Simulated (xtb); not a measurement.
# SbF5 (SMILES [F][Sb]([F])([F])([F])[F]): GFN2-xTB, part 2 of 2

xtb 6.7.1. Earlier steps stand in the parts before.

**3. The distorted shape: energy and one-electron properties at GFN2-xTB**

File .CHRG:

```
0
```

File .UHF:

```
0
```

File in.coord:

```
$coord angs
     0.0071250     0.0237880    -0.0803550  Sb
    -0.0001080    -0.1936670     1.8993720  F
     0.0979140    -0.0238200    -2.0161430  F
     1.9051180     0.0241020     0.0075610  F
    -0.8944780     1.8070780    -0.0741270  F
    -0.8439780    -1.6972550    -0.0483240  F
$end
```

Launch:

```sh
$ xtb in.coord --cma --vfukui --gfn 2 | tee xtb.out
```

Log:

```text
* xtb version 6.7.1
   ID    Z sym.   atoms
    1   51 Sb     1
    2    9 F      2-6

           -------------------------------------------------
          |                Calculation Setup                |
           -------------------------------------------------

          program call               : xtb in.coord --cma --vfukui --gfn 2
          coordinate file            : in.coord
          omp threads                :                     1

           -------------------------------------------------
          |                 G F N 2 - x T B                 |
           -------------------------------------------------

      * Hamiltonian:
        H0-scaling (s, p, d)           1.850000    2.230000    2.230000
        zeta-weighting                 0.500000
      * Dispersion:
        s8                             2.700000
        a1                             0.520000
        a2                             5.000000
        s9                             5.000000
      * Repulsion:
        kExp                           1.500000    1.000000
        rExp                           1.000000
      * Coulomb:
        alpha                          2.000000
        third order                    shell-resolved
        anisotropic                    true
        a3                             3.000000
        a5                             4.000000
        cn-shift                       1.200000
        cn-exp                         4.000000
        max-rad                        5.000000

          ...................................................
          :                      SETUP                      :
          :.................................................:
          :  # basis functions                  30          :
          :  # atomic orbitals                  29          :
          :  # shells                           13          :
          :  # electrons                        40          :
          :  max. iterations                   250          :
          :  Hamiltonian                  GFN2-xTB          :
          :  restarted?                      false          :
          :  GBSA solvation                  false          :
          :  PC potential                    false          :
          :  electronic temp.          300.0000000     K    :
          :  accuracy                    1.0000000          :
          :  -> integral cutoff          0.2500000E+02      :
          :  -> integral neglect         0.1000000E-07      :
          :  -> SCF convergence          0.1000000E-05 Eh   :
          :  -> wf. convergence          0.1000000E-03 e    :
          :  Broyden damping             0.4000000          :
          :  net charge                          0          :
          :  unpaired electrons                  0          :
          ...................................................

 iter      E             dE          RMSdq      gap      omega  full diag
   1    -25.8570262 -0.258570E+02  0.861E+00    4.33       0.0  T
   2    -25.8989312 -0.419051E-01  0.683E+00    4.56       1.0  T
   3    -25.9275984 -0.286672E-01  0.340E+00    4.36       1.0  T
   4    -25.9411585 -0.135601E-01  0.606E-01    4.64       1.0  T
   5    -25.9418222 -0.663644E-03  0.566E-01    4.56       1.0  T
   6    -25.9417778  0.444024E-04  0.176E-01    4.59       1.0  T
   7    -25.9418363 -0.584643E-04  0.624E-02    4.59       1.0  T
   8    -25.9418364 -0.169212E-06  0.104E-02    4.59       3.9  T
   9    -25.9418364 -0.276650E-08  0.331E-03    4.59      12.3  T
  10    -25.9418364 -0.486986E-08  0.651E-04    4.59      62.7  T
  11    -25.9418364 -0.119005E-09  0.116E-04    4.59     350.8  T

   *** convergence criteria satisfied after 11 iterations ***

         #    Occupation            Energy/Eh            Energy/eV
      -------------------------------------------------------------
         1        2.0000           -1.0240337             -27.8654
       ...           ...                  ...                  ...
        14        2.0000           -0.5801939             -15.7879
        15        2.0000           -0.5756767             -15.6650
        16        2.0000           -0.5724257             -15.5765
        17        2.0000           -0.5721199             -15.5682
        18        2.0000           -0.5659775             -15.4010
        19        2.0000           -0.5608478             -15.2614
        20        2.0000           -0.5598805             -15.2351 (HOMO)
        21                         -0.3911308             -10.6432 (LUMO)
        22                         -0.2762821              -7.5180
        23                         -0.2565478              -6.9810
        24                         -0.1424705              -3.8768
        25                         -0.0120230              -0.3272
       ...                                ...                  ...
        29                          0.8858698              24.1057
      -------------------------------------------------------------
                  HL-Gap            0.1687497 Eh            4.5919 eV
             Fermi-level           -0.4755057 Eh          -12.9392 eV

 SCC (total)                   0 d,  0 h,  0 min,  0.006 sec
 SCC setup                      ...        0 min,  0.000 sec (  1.404%)
 Dispersion                     ...        0 min,  0.000 sec (  0.414%)
 classical contributions        ...        0 min,  0.000 sec (  0.096%)
 integral evaluation            ...        0 min,  0.001 sec ( 14.101%)
 iterations                     ...        0 min,  0.003 sec ( 55.513%)
 molecular gradient             ...        0 min,  0.002 sec ( 25.803%)
 printout                       ...        0 min,  0.000 sec (  2.440%)

         :::::::::::::::::::::::::::::::::::::::::::::::::::::
         ::                     SUMMARY                     ::
         :::::::::::::::::::::::::::::::::::::::::::::::::::::
         :: total energy             -25.935088912405 Eh    ::
         :: gradient norm              0.024306977613 Eh/a0 ::
         :: HOMO-LUMO gap              4.591913682459 eV    ::
         ::.................................................::
         :: SCC energy               -25.941835126012 Eh    ::
         :: -> isotropic ES            0.090495592828 Eh    ::
         :: -> anisotropic ES          0.001983532438 Eh    ::
         :: -> anisotropic XC         -0.014315611325 Eh    ::
         :: -> dispersion             -0.003219854175 Eh    ::
         :: repulsion energy           0.006746213607 Eh    ::
         :: add. restraining           0.000000000000 Eh    ::
         :: total charge              -0.000000000000 e     ::
         :::::::::::::::::::::::::::::::::::::::::::::::::::::

Fukui index Calculation

Run single point for reduced species

 iter      E             dE          RMSdq      gap      omega  full diag
   1    -26.1971744 -0.261972E+02  0.424E+00    3.13       0.0  T
   2    -26.2020377 -0.486327E-02  0.251E+00    3.23       1.0  T
   3    -26.2006880  0.134973E-02  0.133E+00    2.95       1.0  T
   4    -26.2034945 -0.280654E-02  0.362E-01    3.09       1.0  T
   5    -26.2037306 -0.236140E-03  0.163E-01    3.03       1.0  T
   6    -26.2037827 -0.520539E-04  0.220E-02    3.06       1.9  T
   7    -26.2037826  0.624534E-07  0.926E-03    3.06       4.4  T
   8    -26.2037828 -0.183525E-06  0.127E-03    3.06      32.2  T
   9    -26.2037828  0.419703E-09  0.614E-04    3.06      66.5  T
  10    -26.2037828 -0.866393E-09  0.168E-04    3.06     242.8  T
     SCC iter.                  ...        0 min,  0.003 sec
     gradient                   ...        0 min,  0.002 sec

Run single point for oxidized species

 iter      E             dE          RMSdq      gap      omega  full diag
   1    -25.1248657 -0.251249E+02  0.389E+00    4.59       0.0  T
   2    -24.9827525  0.142113E+00  0.863E+00    3.99       1.0  T
   3    -25.0400120 -0.572595E-01  0.709E+00    4.49       1.0  T
   4    -25.0412871 -0.127514E-02  0.611E+00    4.15       1.0  T
   5    -25.1573496 -0.116062E+00  0.350E+00    4.53       1.0  T
   6    -25.2035331 -0.461836E-01  0.260E+00    4.72       1.0  T
   7    -25.1319606  0.715726E-01  0.325E+00    4.49       1.0  T
   8    -25.1917390 -0.597784E-01  0.222E+00    4.68       1.0  T
   9    -25.2237446 -0.320057E-01  0.168E+00    4.75       1.0  T
  10    -25.2225630  0.118160E-02  0.172E+00    4.75       1.0  T
  11    -25.2196245  0.293855E-02  0.175E+00    4.75       1.0  T
  12    -25.2420878 -0.224633E-01  0.914E-01    4.80       1.0  T
  13    -25.2445620 -0.247421E-02  0.743E-01    4.80       1.0  T
  14    -25.2436305  0.931464E-03  0.757E-01    4.81       1.0  T
  15    -25.2472115 -0.358102E-02  0.495E-01    4.81       1.0  T
  16    -25.2456738  0.153775E-02  0.582E-01    4.81       1.0  T
  17    -25.2463080 -0.634237E-03  0.528E-01    4.81       1.0  T
  18    -25.2461762  0.131876E-03  0.532E-01    4.81       1.0  T
  19    -25.2484987 -0.232258E-02  0.276E-01    4.81       1.0  T
  20    -25.2489649 -0.466168E-03  0.170E-01    4.81       1.0  T
  21    -25.2489784 -0.135210E-04  0.160E-01    4.81       1.0  T
  22    -25.2491780 -0.199575E-03  0.805E-02    4.81       1.0  T
  23    -25.2492232 -0.452483E-04  0.449E-02    4.80       1.0  T
  24    -25.2491847  0.385273E-04  0.700E-02    4.81       1.0  T
  25    -25.2492333 -0.485375E-04  0.353E-02    4.80       1.2  T
  26    -25.2492460 -0.127002E-04  0.133E-02    4.80       3.1  T
  27    -25.2492477 -0.174510E-05  0.492E-03    4.80       8.3  T
  28    -25.2492479 -0.227474E-06  0.176E-03    4.80      23.2  T
  29    -25.2492479 -0.161443E-07  0.104E-03    4.80      39.1  T
  30    -25.2492480 -0.613061E-08  0.555E-04    4.80      73.5  T
  31    -25.2492480 -0.266208E-08  0.210E-04    4.80     194.4  T
     SCC iter.                  ...        0 min,  0.008 sec
     gradient                   ...        0 min,  0.002 sec

Fukui functions:
     #        f(+)     f(-)     f(0)
     1Sb      0.018    0.051    0.034
     2F       0.202    0.221    0.211
     3F       0.196    0.197    0.196
     4F       0.163    0.170    0.166
     5F       0.232    0.186    0.209
     6F       0.189    0.176    0.182

           -------------------------------------------------
          |                Property Printout                |
           -------------------------------------------------

    * Orbital Energies and Occupations

         #    Occupation            Energy/Eh            Energy/eV
      -------------------------------------------------------------
         1        2.0000           -1.0240337             -27.8654
       ...           ...                  ...                  ...
         8        2.0000           -0.6193134             -16.8524
         9        2.0000           -0.6105138             -16.6129
        10        2.0000           -0.5888248             -16.0227
        11        2.0000           -0.5876081             -15.9896
        12        2.0000           -0.5849258             -15.9166
        13        2.0000           -0.5827522             -15.8575
        14        2.0000           -0.5801939             -15.7879
        15        2.0000           -0.5756767             -15.6650
        16        2.0000           -0.5724257             -15.5765
        17        2.0000           -0.5721199             -15.5682
        18        2.0000           -0.5659775             -15.4010
        19        2.0000           -0.5608478             -15.2614
        20        2.0000           -0.5598805             -15.2351 (HOMO)
        21                         -0.3911308             -10.6432 (LUMO)
        22                         -0.2762821              -7.5180
        23                         -0.2565478              -6.9810
        24                         -0.1424705              -3.8768
        25                         -0.0120230              -0.3272
        26                          0.0157285               0.4280
        27                          0.3262503               8.8777
        28                          0.4569717              12.4348
        29                          0.8858698              24.1057
      -------------------------------------------------------------
                  HL-Gap            0.1687497 Eh            4.5919 eV
             Fermi-level           -0.4755057 Eh          -12.9392 eV

     #   Z          covCN         q      C6AA      α(0)
     1  51          3.590     0.637   341.609    35.186
     2   9          0.715    -0.148    10.720     3.866
     3   9          0.719    -0.133    10.572     3.840
     4   9          0.721    -0.119    10.441     3.816
     5   9          0.715    -0.120    10.447     3.817
     6   9          0.720    -0.117    10.424     3.813

 Mol. C6AA /au·bohr⁶  :       1151.387137
 Mol. C8AA /au·bohr⁸  :      64589.483593
 Mol. α(0) /au        :         54.336575

Wiberg/Mayer (AO) data.
largest (>0.10) Wiberg bond orders for each atom

 ---------------------------------------------------------------------------
     #   Z sym  total        # sym  WBO       # sym  WBO       # sym  WBO
 ---------------------------------------------------------------------------
     1  51      4.577 --     4      0.963     6      0.943     5      0.912
                             3      0.898     2      0.860
     2   9      1.292 --     1      0.860     5      0.141     6      0.141
                             4      0.126
     3   9      1.313 --     1      0.898     5      0.136     6      0.133
                             4      0.122
     4   9      1.334 --     1      0.963     2      0.126     3      0.122
     5   9      1.320 --     1      0.912     2      0.141     3      0.136
     6   9      1.337 --     1      0.943     2      0.141     3      0.133
 ---------------------------------------------------------------------------

Topologies differ in total number of bonds
Writing topology from bond orders to xtbtopo.mol

molecular dipole:
                 x           y           z       tot (Debye)
 q only:        0.105      -0.036       0.051
   full:        0.214      -0.104       0.113       0.670
molecular quadrupole (traceless):
                xx          xy          yy          xz          yz          zz
 q only:       -1.471      -0.167       0.401      -0.001       0.007       1.069
  q+dip:       -2.253      -0.289       0.688       0.033      -0.098       1.566
   full:       -3.410      -0.285       0.925       0.052      -0.111       2.484

           -------------------------------------------------
          | TOTAL ENERGY              -25.935088912405 Eh   |
          | GRADIENT NORM               0.024306977613 Eh/α |
          | HOMO-LUMO GAP               4.591913682459 eV   |
           -------------------------------------------------

------------------------------------------------------------------------
------------------------------------------------------------------------
 total:
 * wall-time:     0 d,  0 h,  0 min,  0.031 sec
 *  cpu-time:     0 d,  0 h,  0 min,  0.031 sec
 * ratio c/w:     1.000 speedup
 SCF:
 * wall-time:     0 d,  0 h,  0 min,  0.006 sec
 *  cpu-time:     0 d,  0 h,  0 min,  0.006 sec
 * ratio c/w:     1.000 speedup
```

Standard error:

```text
normal termination of xtb
```

Run time: 0.047 s. Hardware: 1 thread of Arm Neoverse N1, shared host.

Atomic charges (e):

```csv
atom,Mulliken
Sb1,+0.637
F2,-0.148
F3,-0.133
F4,-0.119
F5,-0.120
F6,-0.117
```

**4. What came out**

This closing draws on all 2 parts.

Level: GFN2-xTB.

| quantity | value |
| --- | --- |
| first shape: total energy | -25.93917 Eh |
| first shape: dipole moment | 0.04 D |
| first shape: HOMO energy | -15.54 eV |
| first shape: LUMO energy | -9.22 eV |
| first shape: HOMO–LUMO gap | 6.32 eV |
| first shape: dispersion energy | -8.54 kJ/mol |
| first shape: largest force on an atom | 0.007 eV/Å |
| first shape: mean polarisability (D4 model) | 54.4 bohr³ |
| distorted shape: total energy | -25.93509 Eh |
| distorted shape: dipole moment | 0.67 D |
| distorted shape: HOMO energy | -15.24 eV |
| distorted shape: LUMO energy | -10.64 eV |
| distorted shape: HOMO–LUMO gap | 4.59 eV |
| distorted shape: dispersion energy | -8.45 kJ/mol |
| distorted shape: mean polarisability (D4 model) | 54.3 bohr³ |
| energy change with the atoms displaced | 0.111 eV |

In words: With the atoms displaced the energy rises by 0.11 eV (2.6 kcal/mol). Mulliken charges (first shape) run from -0.13 on F3 to +0.62 on Sb1.
